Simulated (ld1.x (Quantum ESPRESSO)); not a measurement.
# Pseudopotential generation for gallium: RRKJ, LDA (PZ), part 2 of 2

Task: generate the file, and judge it by its errors in other configurations, its logarithmic derivatives, its ghosts and its cutoff.

ld1.x (Quantum ESPRESSO) 7.5; LDA (PZ), fully relativistic. The steps go on from the part before.

**3. Transferability test**

Contents of Ga.test.in:

```
 &input
   title='Ga', zed=31., rel=2, dft='PZ', iswitch=2,
   config='[Ar] 3d10 4s2 4p1', rel_dist='average'
 /
 &test
   file_pseudo='Ga.UPF', nconf=8,
   configts(1)='3d10 4s2 4p1',
   configts(2)='3d10 4s2 4p0',
   configts(3)='3d10 4s1 4p0',
   configts(4)='3d10 4s0 4p0',
   configts(5)='3d10 4s2 4p0.5',
   configts(6)='3d10 4s1 4p2',
   configts(7)='3d9 4s2 4p1',
   configts(8)='3d10 4s1 4p1'
 /
```

Started as:

```
$ ld1.x < Ga.test.in > Ga.test.out
```

Ga.test.out, the pseudopotential blocks, each with the warnings that came before it:

```text
     ---------------------- Testing the pseudopotential ----------------------

     Ga
     dirac relativistic calculation

     atomic number is 31.00   valence charge is 13.00
     dft =PZ   lsd =0 sic =0 latt =0  beta=0.20 tr2=1.0E-14
     mesh =1205 r(mesh) = 101.09016 xmin = -7.00 dx = 0.01250

     n l  j  nl             e AE (Ry)       e PS (Ry)    De AE-PS (Ry)
     3 2 1.5 3D   1( 4.00)       -1.44608       -1.44608       -0.00000
     3 2 2.5 3D   1( 6.00)       -1.41204       -1.41205        0.00001
     1 0 0.5 4S   1( 2.00)       -0.67421       -0.67420       -0.00001
     2 1 0.5 4P   1( 0.33)       -0.20729       -0.20729       -0.00000
     2 1 1.5 4P   1( 0.67)       -0.19833       -0.19833        0.00000

     eps = 6.2E-15  iter = 19

     Etot =   -3882.398150 Ry,   -1941.199075 Ha,  -52822.717810 eV
     Etotps =  -215.487025 Ry,    -107.743512 Ha,   -2931.850327 eV

     Ekin =     247.876947 Ry,     123.938474 Ha,    3372.537677 eV
     Encl =    -266.337041 Ry,    -133.168521 Ha,   -3623.700048 eV
     Ehrt =     144.889575 Ry,      72.444787 Ha,    1971.323091 eV
     Ecxc =     -88.669943 Ry,     -44.334972 Ha,   -1206.416036 eV
     (Ecc =     -57.980218 Ry,     -28.990109 Ha,    -788.861048 eV)
     Epseu=    -253.246562 Ry,    -126.623281 Ha,   -3445.595011 eV

     ---------------------- End of pseudopotential test ----------------------

     ---------------------- Testing the pseudopotential ----------------------

     Ga
     dirac relativistic calculation

     atomic number is 31.00   valence charge is 13.00
     dft =PZ   lsd =0 sic =0 latt =0  beta=0.20 tr2=1.0E-14
     mesh =1205 r(mesh) = 101.09016 xmin = -7.00 dx = 0.01250

     n l  j  nl             e AE (Ry)       e PS (Ry)    De AE-PS (Ry)
     3 2 1.5 3D   1( 4.00)       -2.05994       -2.05310       -0.00684  !
     3 2 2.5 3D   1( 6.00)       -2.02583       -2.01907       -0.00676  !
     1 0 0.5 4S   1( 2.00)       -1.22428       -1.22420       -0.00008
     2 1 0.5 4P   1( 0.00)       -0.69279       -0.69280        0.00002
     2 1 1.5 4P   1( 0.00)       -0.67960       -0.67967        0.00007

     eps = 7.9E-15  iter = 16

     Etot =   -3881.965235 Ry,   -1940.982617 Ha,  -52816.827701 eV
     Etotps =  -215.054076 Ry,    -107.527038 Ha,   -2925.959760 eV
     dEtot_ae =       0.432915 Ry
     dEtot_ps =       0.432949 Ry,   Delta E=      -0.000034 Ry

     Ekin =     247.739625 Ry,     123.869812 Ha,    3370.669310 eV
     Encl =    -258.319115 Ry,    -129.159557 Ha,   -3514.610601 eV
     Ehrt =     137.373026 Ry,      68.686513 Ha,    1869.055232 eV
     Ecxc =     -88.311772 Ry,     -44.155886 Ha,   -1201.542873 eV
     (Ecc =     -57.980218 Ry,     -28.990109 Ha,    -788.861048 eV)
     Epseu=    -253.535840 Ry,    -126.767920 Ha,   -3449.530829 eV

     ---------------------- End of pseudopotential test ----------------------

     ---------------------- Testing the pseudopotential ----------------------

     Ga
     dirac relativistic calculation

     atomic number is 31.00   valence charge is 13.00
     dft =PZ   lsd =0 sic =0 latt =0  beta=0.20 tr2=1.0E-14
     mesh =1205 r(mesh) = 101.09016 xmin = -7.00 dx = 0.01250

     n l  j  nl             e AE (Ry)       e PS (Ry)    De AE-PS (Ry)
     3 2 1.5 3D   1( 4.00)       -2.94083       -2.92909       -0.01174  !
     3 2 2.5 3D   1( 6.00)       -2.90644       -2.89485       -0.01159  !
     1 0 0.5 4S   1( 1.00)       -1.94584       -1.94663        0.00079
     2 1 0.5 4P   1( 0.00)       -1.33816       -1.33759       -0.00057
     2 1 1.5 4P   1( 0.00)       -1.31972       -1.31964       -0.00008

     eps = 2.0E-15  iter = 24

     Etot =   -3880.384794 Ry,   -1940.192397 Ha,  -52795.324703 eV
     Etotps =  -213.473443 Ry,    -106.736722 Ha,   -2904.454157 eV
     dEtot_ae =       2.013356 Ry
     dEtot_ps =       2.013581 Ry,   Delta E=      -0.000225 Ry

     Ekin =     248.890255 Ry,     124.445128 Ha,    3386.324434 eV
     Encl =    -246.760117 Ry,    -123.380059 Ha,   -3357.342430 eV
     Ehrt =     127.364808 Ry,      63.682404 Ha,    1732.886489 eV
     Ecxc =     -87.750734 Ry,     -43.875367 Ha,   -1193.909557 eV
     (Ecc =     -57.980218 Ry,     -28.990109 Ha,    -788.861048 eV)
     Epseu=    -255.217655 Ry,    -127.608827 Ha,   -3472.413093 eV

     ---------------------- End of pseudopotential test ----------------------

     ---------------------- Testing the pseudopotential ----------------------

     Ga
     dirac relativistic calculation

     atomic number is 31.00   valence charge is 13.00
     dft =PZ   lsd =0 sic =0 latt =0  beta=0.20 tr2=1.0E-14
     mesh =1205 r(mesh) = 101.09016 xmin = -7.00 dx = 0.01250

     n l  j  nl             e AE (Ry)       e PS (Ry)    De AE-PS (Ry)
     3 2 1.5 3D   1( 4.00)       -3.90436       -3.89350       -0.01086  !
     3 2 2.5 3D   1( 6.00)       -3.86959       -3.85893       -0.01066  !
     1 0 0.5 4S   1( 0.00)       -2.69761       -2.70362        0.00601  !
     2 1 0.5 4P   1( 0.00)       -2.01348       -2.01272       -0.00076
     2 1 1.5 4P   1( 0.00)       -1.98909       -1.99039        0.00130

     eps = 9.3E-15  iter = 11

     Etot =   -3878.062223 Ry,   -1939.031112 Ha,  -52763.724524 eV
     Etotps =  -211.148184 Ry,    -105.574092 Ha,   -2872.817389 eV
     dEtot_ae =       4.335927 Ry
     dEtot_ps =       4.338841 Ry,   Delta E=      -0.002914 Ry

     Ekin =     250.521869 Ry,     125.260934 Ha,    3408.523665 eV
     Encl =    -234.090722 Ry,    -117.045361 Ha,   -3184.966525 eV
     Ehrt =     117.180019 Ry,      58.590010 Ha,    1594.315385 eV
     Ecxc =     -87.183167 Ry,     -43.591583 Ha,   -1186.187413 eV
     (Ecc =     -57.980218 Ry,     -28.990109 Ha,    -788.861048 eV)
     Epseu=    -257.576183 Ry,    -128.788092 Ha,   -3504.502502 eV

     ---------------------- End of pseudopotential test ----------------------

     ---------------------- Testing the pseudopotential ----------------------

     Ga
     dirac relativistic calculation

     atomic number is 31.00   valence charge is 13.00
     dft =PZ   lsd =0 sic =0 latt =0  beta=0.20 tr2=1.0E-14
     mesh =1205 r(mesh) = 101.09016 xmin = -7.00 dx = 0.01250

     n l  j  nl             e AE (Ry)       e PS (Ry)    De AE-PS (Ry)
     3 2 1.5 3D   1( 4.00)       -1.73099       -1.72841       -0.00258
     3 2 2.5 3D   1( 6.00)       -1.69692       -1.69438       -0.00254
     1 0 0.5 4S   1( 2.00)       -0.93349       -0.93348       -0.00002
     2 1 0.5 4P   1( 0.17)       -0.43541       -0.43544        0.00004
     2 1 1.5 4P   1( 0.33)       -0.42441       -0.42446        0.00005

     eps = 4.0E-15  iter = 15

     Etot =   -3882.242252 Ry,   -1941.121126 Ha,  -52820.596716 eV
     Etotps =  -215.331114 Ry,    -107.665557 Ha,   -2929.729051 eV
     dEtot_ae =       0.155898 Ry
     dEtot_ps =       0.155911 Ry,   Delta E=      -0.000013 Ry

     Ekin =     247.806397 Ry,     123.903199 Ha,    3371.577797 eV
     Encl =    -262.616437 Ry,    -131.308219 Ha,   -3573.078657 eV
     Ehrt =     141.325566 Ry,      70.662783 Ha,    1922.832279 eV
     Ecxc =     -88.501559 Ry,     -44.250780 Ha,   -1204.125055 eV
     (Ecc =     -57.980218 Ry,     -28.990109 Ha,    -788.861048 eV)
     Epseu=    -253.345080 Ry,    -126.672540 Ha,   -3446.935415 eV

     ---------------------- End of pseudopotential test ----------------------

     ---------------------- Testing the pseudopotential ----------------------

     Ga
     dirac relativistic calculation

     atomic number is 31.00   valence charge is 13.00
     dft =PZ   lsd =0 sic =0 latt =0  beta=0.20 tr2=1.0E-14
     mesh =1205 r(mesh) = 101.09016 xmin = -7.00 dx = 0.01250

     n l  j  nl             e AE (Ry)       e PS (Ry)    De AE-PS (Ry)
     3 2 1.5 3D   1( 4.00)       -1.58316       -1.58739        0.00423
     3 2 2.5 3D   1( 6.00)       -1.54900       -1.55322        0.00421
     1 0 0.5 4S   1( 1.00)       -0.75545       -0.75586        0.00041
     2 1 0.5 4P   1( 0.67)       -0.26419       -0.26419       -0.00000
     2 1 1.5 4P   1( 1.33)       -0.25384       -0.25383       -0.00001

     eps = 1.1E-15  iter = 23

     Etot =   -3881.912294 Ry,   -1940.956147 Ha,  -52816.107402 eV
     Etotps =  -215.000997 Ry,    -107.500499 Ha,   -2925.237589 eV
     dEtot_ae =       0.485856 Ry
     dEtot_ps =       0.486027 Ry,   Delta E=      -0.000171 Ry

     Ekin =     248.915685 Ry,     124.457842 Ha,    3386.670423 eV
     Encl =    -264.486064 Ry,    -132.243032 Ha,   -3598.516219 eV
     Ehrt =     143.235045 Ry,      71.617523 Ha,    1948.812072 eV
     Ecxc =     -88.538895 Ry,     -44.269447 Ha,   -1204.633034 eV
     (Ecc =     -57.980218 Ry,     -28.990109 Ha,    -788.861048 eV)
     Epseu=    -254.126769 Ry,    -127.063384 Ha,   -3457.570831 eV

     ---------------------- End of pseudopotential test ----------------------

     Warning: n=3, l=2 expected 0 nodes, found 1
     ---------------------- Testing the pseudopotential ----------------------

     Ga
     dirac relativistic calculation

     atomic number is 31.00   valence charge is 13.00
     dft =PZ   lsd =0 sic =0 latt =0  beta=0.20 tr2=1.0E-14
     mesh =1205 r(mesh) = 101.09016 xmin = -7.00 dx = 0.01250

     n l  j  nl             e AE (Ry)       e PS (Ry)    De AE-PS (Ry)
     3 2 1.5 3D   1( 3.60)       -2.75573       -2.84465        0.08893  !
     3 2 2.5 3D   1( 5.40)       -2.71909       -2.80710        0.08801  !
     1 0 0.5 4S   1( 2.00)       -1.44015       -1.44272        0.00257
     2 1 0.5 4P   1( 0.33)       -0.84446       -0.83322       -0.01124  !
     2 1 1.5 4P   1( 0.67)       -0.82749       -0.81686       -0.01063  !

     eps = 8.2E-15  iter = 14

     Etot =   -3880.342775 Ry,   -1940.171388 Ha,  -52794.753015 eV
     Etotps =  -213.388427 Ry,    -106.694214 Ha,   -2903.297454 eV
     dEtot_ae =       2.055375 Ry
     dEtot_ps =       2.098597 Ry,   Delta E=      -0.043223 Ry

     Ekin =     235.678192 Ry,     117.839096 Ha,    3206.565160 eV
     Encl =    -251.755616 Ry,    -125.877808 Ha,   -3425.309657 eV
     Ehrt =     129.211019 Ry,      64.605509 Ha,    1758.005467 eV
     Ecxc =     -86.993126 Ry,     -43.496563 Ha,   -1183.601783 eV
     (Ecc =     -57.980218 Ry,     -28.990109 Ha,    -788.861048 eV)
     Epseu=    -239.528895 Ry,    -119.764448 Ha,   -3258.956642 eV

     ---------------------- End of pseudopotential test ----------------------

     ---------------------- Testing the pseudopotential ----------------------

     Ga
     dirac relativistic calculation

     atomic number is 31.00   valence charge is 13.00
     dft =PZ   lsd =0 sic =0 latt =0  beta=0.20 tr2=1.0E-14
     mesh =1205 r(mesh) = 101.09016 xmin = -7.00 dx = 0.01250

     n l  j  nl             e AE (Ry)       e PS (Ry)    De AE-PS (Ry)
     3 2 1.5 3D   1( 4.00)       -2.19253       -2.19186       -0.00067
     3 2 2.5 3D   1( 6.00)       -2.15831       -2.15767       -0.00064
     1 0 0.5 4S   1( 1.00)       -1.30467       -1.30533        0.00066
     2 1 0.5 4P   1( 0.33)       -0.75911       -0.75915        0.00004
     2 1 1.5 4P   1( 0.67)       -0.74508       -0.74520        0.00012

     eps = 4.8E-15  iter = 26

     Etot =   -3881.417854 Ry,   -1940.708927 Ha,  -52809.380201 eV
     Etotps =  -214.506517 Ry,    -107.253258 Ha,   -2918.509842 eV
     dEtot_ae =       0.980296 Ry
     dEtot_ps =       0.980508 Ry,   Delta E=      -0.000211 Ry

     Ekin =     248.867251 Ry,     124.433626 Ha,    3386.011446 eV
     Encl =    -256.526208 Ry,    -128.263104 Ha,   -3490.216858 eV
     Ehrt =     135.794666 Ry,      67.897333 Ha,    1847.580547 eV
     Ecxc =     -88.167994 Ry,     -44.083997 Ha,   -1199.586666 eV
     (Ecc =     -57.980218 Ry,     -28.990109 Ha,    -788.861048 eV)
     Epseu=    -254.474232 Ry,    -127.237116 Ha,   -3462.298310 eV

     ---------------------- End of pseudopotential test ----------------------
```

Energies count from the reference configuration 3d10 4s2 4p1; the error is all-electron less pseudo. A star marks tests that logged a warning. The frozen-core shift comes from a second all-electron run, not shown, with the core orbitals held at their reference shape; it is that run's ΔE less the relaxed one.

```csv
valence configuration,charge,ΔE all-electron (eV),error AE − PS (meV),frozen-core shift (meV)
3d10 4s2 4p0,+1,5.890,-0.5,+0.1
3d10 4s1 4p0,+2,27.393,-3.1,+1.6
3d10 4s0 4p0,+3,58.993,-40,+8.7
3d10 4s2 4p0.5,+0.5,2.121,-0.2,+0.1
3d10 4s1 4p2,0,6.610,-2.3,+0.3
3d9 4s2 4p1 *,+1,27.965,-588,+202
3d10 4s1 4p1,+1,13.338,-2.9,+0.5
```

**4. Does it scatter like the atom?**

Taken from the files of the generation run. The phase is arctan(r·u′/u) with u = r·R, unwrapped, with energies in Ry. A pole is an energy at which the radial function vanishes at the test radius. The pseudo phase is shifted by a multiple of π to meet the all-electron one at the reference energy. Levels narrower than the energy grid can be missing from the poles. The last column is the largest difference on the grid between −1 and +1 Ry.

```tsv
channel	radius (bohr)	reference (Ry)	poles AE	poles PS	window around the reference with phases within 0.05 rad (Ry)	largest difference near zero (rad)
s	2.75	-0.67	0.21	0.19, 4.08	below 1.6	0.011
p1/2	2.75	-0.21	1.19	1.23	below 2.8	0.005
p3/2	2.75	-0.20	1.25	1.26	below 3.2	0.002
d3/2	2.75	-1.45	-1.42, 3.07	-1.42, 3.61	below 0.4	0.180
d5/2	2.75	-1.41	-1.39, 3.08	-1.39, 3.63	below 0.4	0.175
```

Phases (rad) along the scan:

```csv
E (Ry),d3/2 AE,d3/2 PS,d5/2 AE,d5/2 PS
-3.00,1.364,1.365,1.364,1.365
-2.52,1.345,1.345,1.345,1.346
-2.04,1.316,1.316,1.316,1.317
-1.56,1.186,1.187,1.214,1.215
-1.08,-1.838,-1.836,-1.833,-1.831
-0.60,-1.911,-1.906,-1.909,-1.904
-0.12,-2.013,-2.000,-2.010,-1.998
0.36,-2.221,-2.179,-2.216,-2.175
0.84,-2.822,-2.642,-2.806,-2.631
1.32,-3.928,-3.670,-3.913,-3.655
1.80,-4.397,-4.276,-4.392,-4.270
2.28,-4.574,-4.497,-4.571,-4.495
2.76,-4.668,-4.606,-4.667,-4.604
3.24,-4.734,-4.673,-4.732,-4.672
3.72,-4.790,-4.722,-4.788,-4.721
4.20,-4.850,-4.764,-4.848,-4.763
4.68,-4.930,-4.804,-4.926,-4.803
```

**5. Cutoff and ghost test in a Bessel basis**

This step uses the generator's waves and projectors in a separate script. Basis: spherical Bessel functions vanishing at 20 bohr, q² up to the cutoff; potential fixed at the reference.

All-electron valence levels (Ry): 4p1/2 -0.2073, 4p3/2 -0.1983, 3d3/2 -1.4461, 3d5/2 -1.4120, 4s -0.6742. The lowest levels of each channel (Ry) by cutoff; the last column sums, over occupied levels, occupation times the distance from the level at 400 Ry. A positive value at high cutoff is not a bound level.

```csv
cutoff (Ry),p1/2 #1,p1/2 #2,p3/2 #1,d3/2 #1,d5/2 #1,s #1,f #1,Σ f·Δε (mRy)
8,-0.2244,0.0226,-0.1888,0.0502,0.0502,-0.6086,0.1046,14888.4
25,-8.8727,-0.2073,-0.1983,0.0502,0.0502,-0.6401,0.1046,14813.3
50,-30.0271,-0.2073,-0.1983,0.0501,0.0501,-0.6711,0.1046,14750.3
100,-38.5883,-0.2073,-0.1983,0.0492,0.0491,-0.6736,0.1046,14735.7
180,-40.0267,-0.2073,-0.1983,-0.6412,-0.6338,-0.6741,0.1046,7875.7
400,-40.2833,-0.2073,-0.1983,-1.4447,-1.4107,-0.6742,0.1046,0.0
```

The sum stays within 10 mRy only somewhere over 300 Ry and within 1 mRy only somewhere over 300 Ry. The sum leaves out empty levels, which can need more. Ghost test: ghost state, bound below the all-electron valence or empty levels of the same l: p1/2 at -548.1 eV.

**6. Outcome**

What follows sums up all 2 parts.

| quantity | value |
| --- | --- |
| cutoffs for 10 and 1 mRy, occupied levels | over 300 Ry and over 300 Ry |
| bound ghosts | p1/2 at -548.08 eV |
| largest test error (AE − PS) | -588 meV, for 3d9 4s2 4p1 (this test logged a warning) |
| largest phase difference near zero energy, channels read | 0.180 rad |

What this shows: A bound ghost (p1/2) makes it unfit for use: electrons can fall into a state that the atom doesn't have. The worst unpolarised test, 3d9 4s2 4p1, is off by 588 meV on 28.0 eV; by total energies transferability rates as poor. The potential is very hard: the looser tolerance needs over 300 Ry. The slowest occupied level is 3d: taken alone it needs over 300 Ry to come within 1 mRy, against 80 Ry for 4s. Of the channels read, d3/2 scatters worst near zero energy, by up to 0.18 rad. These are tests on the free atom; a crystal test is still owed.

Run time: the calculation behind this needed 7.1 s of wall time on one thread (processor not recorded).
